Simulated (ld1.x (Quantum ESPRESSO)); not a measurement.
**A PAW potential for Er, from input to tests**

Aim: build the potential from the settings below, then test how well it stands in for the atom: other configurations, scattering, ghost states and the plane-wave cutoff that it needs.

The numbers are computed with ld1.x (Quantum ESPRESSO) 7.5 (LDA (PW92), scalar-relativistic, spin-unpolarised reference atom).

**1. The design**

Typed settings, in words:

- element: erbium (Er, Z = 68)
- type: PAW
- frozen core: [Xe]
- valence charge: 14
- reference configuration: 4f11 5d0 6s0 6p0 (charge +3)
- partial waves: 6s (bound, empty): rcut 2.10, rcutus 2.55 bohr; 6s channel at -1.3 Ry: rcut 2.10, rcutus 2.55 bohr; 6p (bound, empty): rcut 3.10, rcutus 3.45 bohr; 6p channel at -0.45 Ry: rcut 3.10, rcutus 3.45 bohr; 5d (bound, empty): rcut 2.15, rcutus 2.30 bohr; 5d channel at -1.35 Ry: rcut 2.15, rcutus 2.30 bohr; 4f (bound): rcut 1.20, rcutus 1.35 bohr; 4f channel at -1.65 Ry: rcut 1.20, rcutus 1.35 bohr
- local potential: all-electron potential smoothed inside 2.65 bohr (lloc = -2)
- core correction: Bessel-smoothed model core, default radius (core density twice the valence density)
- augmentation charge: PSQ, inside the norm-conserving radii

An earlier all-electron run gives the scale for the radii.

All-electron outer shells of the reference configuration (LDA (PW92), scalar-relativistic, ld1.x):

| shell | level (eV) | outermost node (bohr) | outermost maximum (bohr) |
| --- | --- | --- | --- |
| 5s | -82.28 | 0.60 | 1.10 |
| 5p | -55.64 | 0.65 | 1.26 |
| 4f | -35.79 | – | 0.51 |
| 5d | -25.20 | 0.72 | 1.72 |
| 6s | -23.65 | 1.45 | 2.70 |
| 6p | -17.56 | 1.70 | 3.22 |

**2. Generation**

Er.in reads:

```
 &input
   title='Er', zed=68., rel=1, dft='PW', iswitch=3,
   config='[Xe] 4f11 5d0 6s0 6p0',
   nld=4, rlderiv=3.75, eminld=-5.0, emaxld=5.0, deld=0.02
 /
 &inputp
   pseudotype=3, lpaw=.true., tm=.true., lloc=-2, rcloc=2.65,
   nlcc=.true., new_core_ps=.true.,
   which_augfun='PSQ', rmatch_augfun_nc=.true.,
   file_pseudopw='Er.UPF', file_wfcaegen='ae.wfc', file_wfcncgen='nc.wfc', file_beta='beta', file_chi='chi', file_wfcusgen='us.wfc'
 /
8
6S  1  0   0.00   0.00  2.10  2.55  0.0
6S  1  0   0.00  -1.30  2.10  2.55  0.0
6P  2  1   0.00   0.00  3.10  3.45  0.0
6P  2  1   0.00  -0.45  3.10  3.45  0.0
5D  3  2   0.00   0.00  2.15  2.30  0.0
5D  3  2   0.00  -1.35  2.15  2.30  0.0
4F  4  3  11.00   0.00  1.20  1.35  0.0
4F  4  3   0.00  -1.65  1.20  1.35  0.0
 &test
   configts(1)='4f11 5d0 6s0 6p0'
 /
```

The run is started by

```
$ ld1.x < Er.in > Er.out
```

The output, Er.out (without the banner and most projector matrices):

```text
     Program LD1 v.7.5
     --------------------------- All-electron run ----------------------------

     Er
     scalar relativistic calculation

     atomic number is 68.00
     dft =PW   lsd =0 sic =0 latt =0  beta=0.20 tr2=1.0E-14
     Exchange-correlation= PW
                           (   1   4   0   0   0   0   0)
     mesh =1267 r(mesh) = 100.03222 a.u. xmin = -7.00 dx = 0.01250
     1 Ry =  13.60569312 eV, c = 137.03599908

     n l     nl                  e(Ry)          e(Ha)          e(eV)
     1 0     1S 1( 2.00)     -4215.7655     -2107.8828    -57358.4117
     2 0     2S 1( 2.00)      -710.3606      -355.1803     -9664.9483
     2 1     2P 1( 6.00)      -628.8038      -314.4019     -8555.3119
     3 0     3S 1( 2.00)      -161.0705       -80.5352     -2191.4751
     3 1     3P 1( 6.00)      -136.2654       -68.1327     -1853.9850
     4 0     4S 1( 2.00)       -33.7126       -16.8563      -458.6832
     4 1     4P 1( 6.00)       -25.5423       -12.7711      -347.5204
     3 2     3D 1(10.00)      -105.1590       -52.5795     -1430.7613
     5 0     5S 1( 2.00)        -6.0478        -3.0239       -82.2842
     5 1     5P 1( 6.00)        -4.0898        -2.0449       -55.6451
     4 2     4D 1(10.00)       -14.5968        -7.2984      -198.5989
     4 3     4F 1(11.00)        -2.6307        -1.3154       -35.7926
     5 2     5D 1( 0.00)        -1.8523        -0.9262       -25.2019
     6 0     6S 1( 0.00)        -1.7386        -0.8693       -23.6555
     6 1     6P 1( 0.00)        -1.2903        -0.6452       -17.5560

     final scf error:  3.5E-15 reached in  27 iterations

     Etot =  -26152.887813 Ry,  -13076.443907 Ha, -355828.165868 eV

     Ekin =   28351.531493 Ry,   14175.765747 Ha,  385742.237067 eV
     Encl =  -64047.639510 Ry,  -32023.819755 Ha, -871412.528423 eV
     Eh   =   10079.826964 Ry,    5039.913482 Ha,  137143.032403 eV
     Exc  =    -536.606761 Ry,    -268.303380 Ha,   -7300.906916 eV

     normalization and overlap integrals

     s(1S/1S) =  1.000000  <r> =   0.0204  <r2> =    0.0006  r(max) =   0.0128
     s(2S/2S) =  1.000000  <r> =   0.0865  <r2> =    0.0088  r(max) =   0.0728
     s(2P/2P) =  1.000000  <r> =   0.0767  <r2> =    0.0072  r(max) =   0.0596
     s(3S/3S) =  1.000000  <r> =   0.2256  <r2> =    0.0581  r(max) =   0.2081
     s(3P/3P) =  1.000000  <r> =   0.2247  <r2> =    0.0585  r(max) =   0.2030
     s(4S/4S) =  1.000000  <r> =   0.5080  <r2> =    0.2914  r(max) =   0.4750
     s(4P/4P) =  1.000000  <r> =   0.5387  <r2> =    0.3303  r(max) =   0.4931
     s(3D/3D) =  1.000000  <r> =   0.2039  <r2> =    0.0488  r(max) =   0.1662
     s(5S/5S) =  1.000000  <r> =   1.2279  <r2> =    1.6947  r(max) =   1.0975
     s(5P/5P) =  1.000000  <r> =   1.4324  <r2> =    2.3220  r(max) =   1.2592
     s(4D/4D) =  1.000000  <r> =   0.5824  <r2> =    0.3937  r(max) =   0.5120
     s(4F/4F) =  1.000000  <r> =   0.7660  <r2> =    0.7639  r(max) =   0.5056
     s(5D/5D) =  1.000000  <r> =   2.0651  <r2> =    4.9076  r(max) =   1.7211
     s(6S/6S) =  1.000000  <r> =   2.9247  <r2> =    9.5348  r(max) =   2.6993
     s(6P/6P) =  1.000000  <r> =   3.5049  <r2> =   13.7410  r(max) =   3.2155

     ------------------------ End of All-electron run ------------------------

     --------------------- Generating PAW atomic setup --------------------

      Generating local potential from pseudized AE potential:
      Matching radius rcloc =   2.6500
      Enforcing V''(0)=0 (lloc=-2)

      Local pseudo, rcloc= 2.666 Estimated cut-off energy=     4.19 Ry

      Computing core charge for nlcc:

       r > 0.70 : true rho core
      Core charge pseudized with two Bessel functions
      Integrated core pseudo-charge :  35.39
      Wfc-us  6S rcutus= 2.536  Estimated cut-off energy=    18.94 Ry
      Wfc-us  6S rcutus= 2.536  Estimated cut-off energy=     7.18 Ry
      Wfc-us  6P rcutus= 3.423  Estimated cut-off energy=     6.52 Ry
      Wfc-us  6P rcutus= 3.423  Estimated cut-off energy=     8.34 Ry
      Wfc-us  5D rcutus= 2.294  Estimated cut-off energy=    21.89 Ry
      Wfc-us  5D rcutus= 2.294  Estimated cut-off energy=    23.76 Ry
      Wfc-us  4F rcutus= 1.357  Estimated cut-off energy=    86.93 Ry
      Wfc-us  4F rcutus= 1.357  Estimated cut-off energy=   123.52 Ry

     Required augmentation: PSQ   radius:    3.450000

     Q pseudized with Bessel functions
     Expected ecutrho=     439.3100 due to l1=  3   l2=  3

     Estimated PAW energy = -666.640344 Ryd

     The PAW screened D coefficients
     0.34394    -0.55668     0.00000     0.00000     0.00000     0.00000
     0.00000     0.00000
    -0.55668     0.26887     0.00000     0.00000     0.00000     0.00000
     0.00000     0.00000
     0.00000     0.00000     0.64193     0.59132     0.00000     0.00000
     0.00000     0.00000
     0.00000     0.00000     0.59132     0.55143     0.00000     0.00000
     0.00000     0.00000
     0.00000     0.00000     0.00000     0.00000    -1.00260    -0.66167
     0.00000     0.00000
     0.00000     0.00000     0.00000     0.00000    -0.66167    -0.43570
     0.00000     0.00000
     0.00000     0.00000     0.00000     0.00000     0.00000     0.00000
    -6.33099    -3.19746
     0.00000     0.00000     0.00000     0.00000     0.00000     0.00000
    -3.19746    -1.98652

     The PAW descreened D coefficients (US)
    -3.73082     0.30685     0.00000     0.00000     0.00000     0.00000
     0.00000     0.00000
     0.30685     0.79623     0.00000     0.00000     0.00000     0.00000
     0.00000     0.00000
     0.00000     0.00000     0.62002     0.16355     0.00000     0.00000
     0.00000     0.00000
     0.00000     0.00000     0.16355    -0.12599     0.00000     0.00000
     0.00000     0.00000
     0.00000     0.00000     0.00000     0.00000    -0.60349    -0.43605
     0.00000     0.00000
     0.00000     0.00000     0.00000     0.00000    -0.43605    -0.29997
     0.00000     0.00000
     0.00000     0.00000     0.00000     0.00000     0.00000     0.00000
    -3.20566    -1.13424
     0.00000     0.00000     0.00000     0.00000     0.00000     0.00000
    -1.13424    -1.00282

     ------------------- End of pseudopotential generation -------------------

     [... the all-electron block is printed once more ...]


     Computing logarithmic derivative in   3.75941

       Warning: n=1, l=0 expected 0 nodes, found 1
       Setting wfc to zero for this iteration
       (This warning will only be printed once per wavefunction)

       Zero norm: self consistency problem; state:  3 (l=  0, j=0.0)
     Computing logarithmic derivative in   3.75941
     Computing the partial wave expansion
     R is outside the sphere for l=    0 j= 0.00
     R is outside the sphere for l=    0 j= 0.00
     R is outside the sphere for l=    1 j= 0.00
     R is outside the sphere for l=    1 j= 0.00
     R is outside the sphere for l=    2 j= 0.00
     R is outside the sphere for l=    2 j= 0.00
     R is outside the sphere for l=    3 j= 0.00
     R is outside the sphere for l=    3 j= 0.00

     ---------------------- Testing the pseudopotential ----------------------

     Er
     scalar relativistic calculation

     atomic number is 68.00   valence charge is 14.00
     dft = SLA  PW   NOGX NOGC   lsd =0 sic =0 latt =0  beta=0.20 tr2=1.0E-14
     mesh =1267 r(mesh) = 100.03222 xmin = -7.00 dx = 0.01250

     n l     nl             e AE (Ry)        e PS (Ry)    De AE-PS (Ry)
     4 3     4F   1(11.00)       -2.63071       -2.63071        0.00000
     3 2     5D   1( 0.00)       -1.85230       -1.85230        0.00000
     1 0     6S   1( 0.00)       -1.73864       -1.73864        0.00000
     2 1     6P   1( 0.00)       -1.29035       -1.29035        0.00000

     eps = 9.4E-19  iter =  4

     Etot =  -26152.887813 Ry,  -13076.443907 Ha, -355828.165868 eV
     Etotps =  -666.640345 Ry,    -333.320172 Ha,   -9070.103952 eV

     Ekin =     553.174500 Ry,     276.587250 Ha,    7526.322493 eV
     Encl =    -830.710757 Ry,    -415.355379 Ha,  -11302.395639 eV
     Ehrt =     147.502673 Ry,      73.751336 Ha,    2006.876097 eV
     Ecxc =    -536.606760 Ry,    -268.303380 Ha,   -7300.906903 eV
     (Ecc =    -124.028522 Ry,     -62.014261 Ha,   -1687.494013 eV)

     ---------------------- End of pseudopotential test ----------------------
```

It took 2.6 s on 1 thread of Intel Xeon Platinum 8488C, shared host. This counts the later configuration tests of the new file too.

All-electron and pseudo partial waves u(r) = r·R(r), from the program's wave files:

```
r (bohr)   4f AE   4f PS
   0.173  0.3807  0.0045
   0.345  0.9961  0.0591
   0.518  1.1510  0.2230
   0.690  1.0495  0.4593
   0.862  0.8824  0.6411
   1.035  0.7185  0.6705
   1.208  0.5782  0.5770
   1.380  0.4640  0.4640
   1.553  0.3716  0.3716
   1.725  0.2982  0.2982
   1.898  0.2390  0.2390
   2.070  0.1919  0.1919
   2.242  0.1540  0.1540
   2.415  0.1234  0.1234
   2.588  0.0987  0.0987
   2.760  0.0790  0.0790
   2.932  0.0632  0.0632
   3.105  0.0504  0.0504
   3.278  0.0401  0.0401
   3.450  0.0320  0.0320
   3.623  0.0254  0.0254
   3.795  0.0202  0.0202
   3.968  0.0160  0.0160
   4.140  0.0127  0.0127
   4.312  0.0100  0.0100
   4.485  0.0079  0.0079
```

**3. Testing the new file in other configurations**

Er.test.in reads:

```
 &input
   title='Er', zed=68., rel=1, dft='PW', iswitch=2,
   config='[Xe] 4f11 5d0 6s0 6p0'
 /
 &test
   file_pseudo='Er.UPF', nconf=10,
   configts(1)='4f11 5d0 6s0 6p0',
   configts(2)='4f12 5d0 6s2 6p0',
   configts(3)='4f12 5d0 6s1 6p0',
   configts(4)='4f12 5d0 6s0 6p0',
   configts(5)='4f12 5d1 6s0 6p0',
   configts(6)='4f11 5d1 6s2 6p0',
   configts(7)='4f11 5d1 6s1 6p0',
   configts(8)='4f12 5d0 6s1 6p1',
   configts(9)='4f11 5d0 6s0 6p0', lsdts(9)=1,
   configts(10)='4f12 5d0 6s2 6p0', lsdts(10)=1
 /
```

The run is started by

```
$ ld1.x < Er.test.in > Er.test.out
```

Er.test.out, the pseudopotential blocks, each with the warnings that came before it:

```text
     Warning: n=1, l=0 expected 0 nodes, found 1
     ---------------------- Testing the pseudopotential ----------------------

     Er
     scalar relativistic calculation

     atomic number is 68.00   valence charge is 14.00
     dft =SLA  PW   NOGX NOGC   lsd =0 sic =0 latt =0  beta=0.20 tr2=1.0E-14
     mesh =1267 r(mesh) = 100.03222 xmin = -7.00 dx = 0.01250

     n l     nl             e AE (Ry)        e PS (Ry)    De AE-PS (Ry)
     4 3     4F   1(11.00)       -2.63071       -2.63071        0.00000
     3 2     5D   1( 0.00)       -1.85230       -1.85230        0.00000
     1 0     6S   1( 0.00)       -1.73864       -1.73864        0.00000
     2 1     6P   1( 0.00)       -1.29035       -1.29035        0.00000

     eps = 3.6E-17  iter =  4

     Etot =  -26152.887813 Ry,  -13076.443907 Ha, -355828.165868 eV
     Etotps =  -666.640345 Ry,    -333.320172 Ha,   -9070.103952 eV

     Ekin =     553.174500 Ry,     276.587250 Ha,    7526.322492 eV
     Encl =    -830.710757 Ry,    -415.355379 Ha,  -11302.395638 eV
     Ehrt =     147.502673 Ry,      73.751336 Ha,    2006.876097 eV
     Ecxc =    -536.606760 Ry,    -268.303380 Ha,   -7300.906903 eV
     (Ecc =    -124.028522 Ry,     -62.014261 Ha,   -1687.494013 eV)

     ---------------------- End of pseudopotential test ----------------------
```

9 tests gave no usable energy difference (4f12 5d0 6s2 6p0; 4f12 5d0 6s1 6p0; 4f12 5d0 6s0 6p0; 4f12 5d1 6s0 6p0; others); the test run stopped with "negative rho".

**4. Scattering by logarithmic derivatives**

Taken from the files of the generation run. The phase is arctan(r·u′/u) with u = r·R, unwrapped, with energies in Ry. A pole is an energy at which the radial function vanishes at the test radius. The pseudo phase is shifted by a multiple of π to meet the all-electron one at the reference energy. Levels narrower than the energy grid can be missing from the poles. Left out: s, where the overlap operator is not positive , so their phases aren't trusted. The last column is the largest difference on the grid between −1 and +1 Ry.

| channel | radius (bohr) | reference (Ry) | poles AE | poles PS | window around the reference with phases within 0.05 rad (Ry) | largest difference near zero (rad) |
| --- | --- | --- | --- | --- | --- | --- |
| p | 3.76 | -1.29 | -4.09, -0.34, 4.16 | -0.34, 1.83 | -4.0 to 0.9 | 0.076 |
| d | 3.76 | -1.85 | -1.74, 1.26 | -1.74, 1.27 | below 3.1 | 0.001 |
| f | 3.76 | -2.63 | -2.63, 0.35, 3.73 | -2.63, 0.36, 4.11 | below 1.4 | 0.015 |

Phases (rad) along the scan:

```
E (Ry)    p AE     p PS    f AE    f PS
 -5.00   1.423   -1.716   1.440   1.440
 -4.48   1.407   -1.729   1.431   1.431
 -3.96  -1.728   -1.746   1.420   1.420
 -3.44  -1.767   -1.771   1.405   1.405
 -2.92  -1.808   -1.810   1.384   1.384
 -2.40  -1.883   -1.884  -1.782  -1.782
 -1.88  -2.096   -2.098  -1.831  -1.831
 -1.36  -3.589   -3.589  -1.932  -1.932
 -0.84  -4.545   -4.546  -2.314  -2.313
 -0.32  -4.716   -4.716  -4.226  -4.220
  0.20  -4.810   -4.812  -4.664  -4.659
  0.72  -4.915   -4.933  -4.811  -4.802
  1.24  -5.157   -5.731  -4.986  -4.955
  1.76  -6.619   -7.813  -5.877  -5.505
  2.28  -7.550   -8.110  -7.516  -7.367
  2.80  -7.718   -9.797  -7.731  -7.683
  3.32  -7.789  -10.737  -7.812  -7.779
  3.84  -7.832  -10.876  -7.864  -7.832
  4.36  -7.866  -10.937  -7.912  -7.872
  4.88  -7.898  -10.977  -7.973  -7.909
```

**5. Plane-wave convergence, by spherical Bessel functions**

A separate test, outside the generator: the pseudo-atom's Hamiltonian at the reference potential is diagonalised in spherical Bessel functions j_l(qr) that vanish at 20 bohr, with q² up to the cutoff.

No cutoffs are read. The overlap operator is not positive in s (lowest eigenvalue -0.074), so the test is not defined there. The ghost test is not conclusive.

**6. Summary of results**

```
                                                quantity                        value
                                                 cutoffs               not determined
                                            bound ghosts               not determined
                                     configuration tests  no usable energy difference
largest phase difference near zero energy, channels read                    0.076 rad
         lowest eigenvalue of the overlap (Bessel basis)                   -0.074 (s)
               density cutoff estimated by the generator                       439 Ry
```

In words: The overlap operator is not positive definite in s, so a plane-wave run would break down once the basis is large enough. The test run broke off, so later configurations gave nothing; no test gave an energy difference. No cutoffs are read. Ghosts could not be judged. Of the channels read, p scatters worst near zero energy, by up to 0.08 rad. All of this concerns the isolated atom, not yet a solid.
